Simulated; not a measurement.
# C64F: the cost of one run

All numbers are computed with an electronic-structure code (PAW, plane waves).

## Step 1: Starting point

65 atoms (64 C, 1 F); a = 7.108 Å, b = 7.108 Å, c = 7.108 Å, α = 90.00°, β = 90.00°, γ = 90.00°. All atoms were shaken off their sites by about 0.02 Å along each axis. Defect site 1: (0.562, 0.562, 0.562).

Plan of the steps: (2) PBEsol relaxation at the single k point (¼, ¼, ¼), on 1 × NVIDIA H100 80GB HBM3 with 2 threads of AMD EPYC 7R13; (3) HSE06 single point at the single k point (¼, ¼, ¼), on 1 × NVIDIA H100 80GB HBM3 with 2 threads of AMD EPYC 7R13.

## Step 2: Relaxation of the positions (PBEsol)

Contents of in.yaml:

```yaml
crystal:
  lattice:
    - [7.107606, 0.000000, 0.000000]
    - [0.000000, 7.107606, 0.000000]
    - [0.000000, 0.000000, 7.107606]
  atoms:
    - { symbol: C, position: [0.999861, 0.997299, 0.000840] }
    - { symbol: C, position: [0.000090, 0.001875, 0.493827] }
    - { symbol: C, position: [0.999918, 0.498269, 0.999346] }
    - { symbol: C, position: [0.000761, 0.501462, 0.503376] }
    - { symbol: C, position: [0.501416, 0.996666, 0.000475] }
    - { symbol: C, position: [0.499926, 0.003626, 0.498728] }
    - { symbol: C, position: [0.502205, 0.505570, 0.001349] }
    - { symbol: C, position: [0.460764, 0.464045, 0.465609] }
    - { symbol: C, position: [0.126328, 0.121854, 0.123035] }
    - { symbol: C, position: [0.122164, 0.125046, 0.623961] }
    - { symbol: C, position: [0.124264, 0.623854, 0.131165] }
    - { symbol: C, position: [0.122274, 0.625445, 0.624012] }
    - { symbol: C, position: [0.624863, 0.125119, 0.126213] }
    - { symbol: C, position: [0.623520, 0.130475, 0.625665] }
    - { symbol: C, position: [0.628154, 0.625967, 0.126223] }
    - { symbol: C, position: [0.661806, 0.664076, 0.661546] }
    - { symbol: C, position: [0.248957, 0.246674, 0.994238] }
    - { symbol: C, position: [0.248895, 0.252408, 0.501258] }
    - { symbol: C, position: [0.248267, 0.749057, 0.001331] }
    - { symbol: C, position: [0.253803, 0.750030, 0.499471] }
    - { symbol: C, position: [0.756120, 0.253630, 0.004854] }
    - { symbol: C, position: [0.751675, 0.252282, 0.500334] }
    - { symbol: C, position: [0.745930, 0.754247, 0.996227] }
    - { symbol: C, position: [0.751155, 0.755354, 0.497926] }
    - { symbol: C, position: [0.378967, 0.378560, 0.125986] }
    - { symbol: C, position: [0.371060, 0.378958, 0.618359] }
    - { symbol: C, position: [0.378119, 0.880335, 0.125158] }
    - { symbol: C, position: [0.374433, 0.872489, 0.618446] }
    - { symbol: C, position: [0.877417, 0.377993, 0.122289] }
    - { symbol: C, position: [0.872557, 0.374426, 0.622089] }
    - { symbol: C, position: [0.877643, 0.881334, 0.125790] }
    - { symbol: C, position: [0.877253, 0.874899, 0.623772] }
    - { symbol: C, position: [0.252865, 0.000686, 0.250555] }
    - { symbol: C, position: [0.251537, 0.998147, 0.746882] }
    - { symbol: C, position: [0.248671, 0.501797, 0.254890] }
    - { symbol: C, position: [0.245035, 0.504467, 0.749625] }
    - { symbol: C, position: [0.750822, 0.997608, 0.249225] }
    - { symbol: C, position: [0.751334, 0.001910, 0.747907] }
    - { symbol: C, position: [0.749428, 0.496698, 0.249122] }
    - { symbol: C, position: [0.747709, 0.494770, 0.749937] }
    - { symbol: C, position: [0.371478, 0.123981, 0.380414] }
    - { symbol: C, position: [0.369439, 0.128001, 0.872558] }
    - { symbol: C, position: [0.376241, 0.625325, 0.375744] }
    - { symbol: C, position: [0.376935, 0.629518, 0.875223] }
    - { symbol: C, position: [0.877763, 0.124577, 0.377082] }
    - { symbol: C, position: [0.874422, 0.128005, 0.874297] }
    - { symbol: C, position: [0.874319, 0.624898, 0.367805] }
    - { symbol: C, position: [0.875766, 0.623871, 0.880893] }
    - { symbol: C, position: [0.999548, 0.246501, 0.246984] }
    - { symbol: C, position: [0.001840, 0.251471, 0.750586] }
    - { symbol: C, position: [0.001027, 0.747937, 0.249847] }
    - { symbol: C, position: [0.008742, 0.750425, 0.751177] }
    - { symbol: C, position: [0.500956, 0.246226, 0.251569] }
    - { symbol: C, position: [0.497259, 0.253087, 0.751256] }
    - { symbol: C, position: [0.499140, 0.751524, 0.251572] }
    - { symbol: C, position: [0.500920, 0.752432, 0.751891] }
    - { symbol: C, position: [0.126941, 0.373102, 0.376351] }
    - { symbol: C, position: [0.125987, 0.372053, 0.875222] }
    - { symbol: C, position: [0.121695, 0.878452, 0.373142] }
    - { symbol: C, position: [0.121980, 0.875436, 0.873281] }
    - { symbol: C, position: [0.626233, 0.380807, 0.377297] }
    - { symbol: C, position: [0.623683, 0.375638, 0.878438] }
    - { symbol: C, position: [0.623928, 0.879925, 0.377226] }
    - { symbol: C, position: [0.624852, 0.873599, 0.870930] }
    - { symbol: F, position: [0.562441, 0.559980, 0.563251] }
  symmetry: { detect: false }
kpoints:
  mp_grid: { grid: [1, 1, 1], shift: [0.25, 0.25, 0.25] }
hamiltonian:
  xc: pbesol
total_charge: -1
scf:
  occupations: { method: fermi_dirac, width: 0.01 }
relax:
  f_tol: 0.03
  max_steps: 80
  escape_saddle: false
  adjacent_minimum: "off"
output:
  forces: true
  eigenvalues: true
  populations: true
  charged_corrections: { epsilon: 5.7 }
```

On the command line:

```bash
$ dft run in.yaml --threads 2 --pin off --max-ram 30400MiB --runs-dir r --events-out ev --progress --plain --backend cuda --devices 0, --max-vram 18GiB
```

Q: Estimate wall time and peak memory on 1 × NVIDIA H100 80GB HBM3 with 2 threads of AMD EPYC 7R13, shared host.

About 36 s, with a peak of 1.2 GiB on the host.
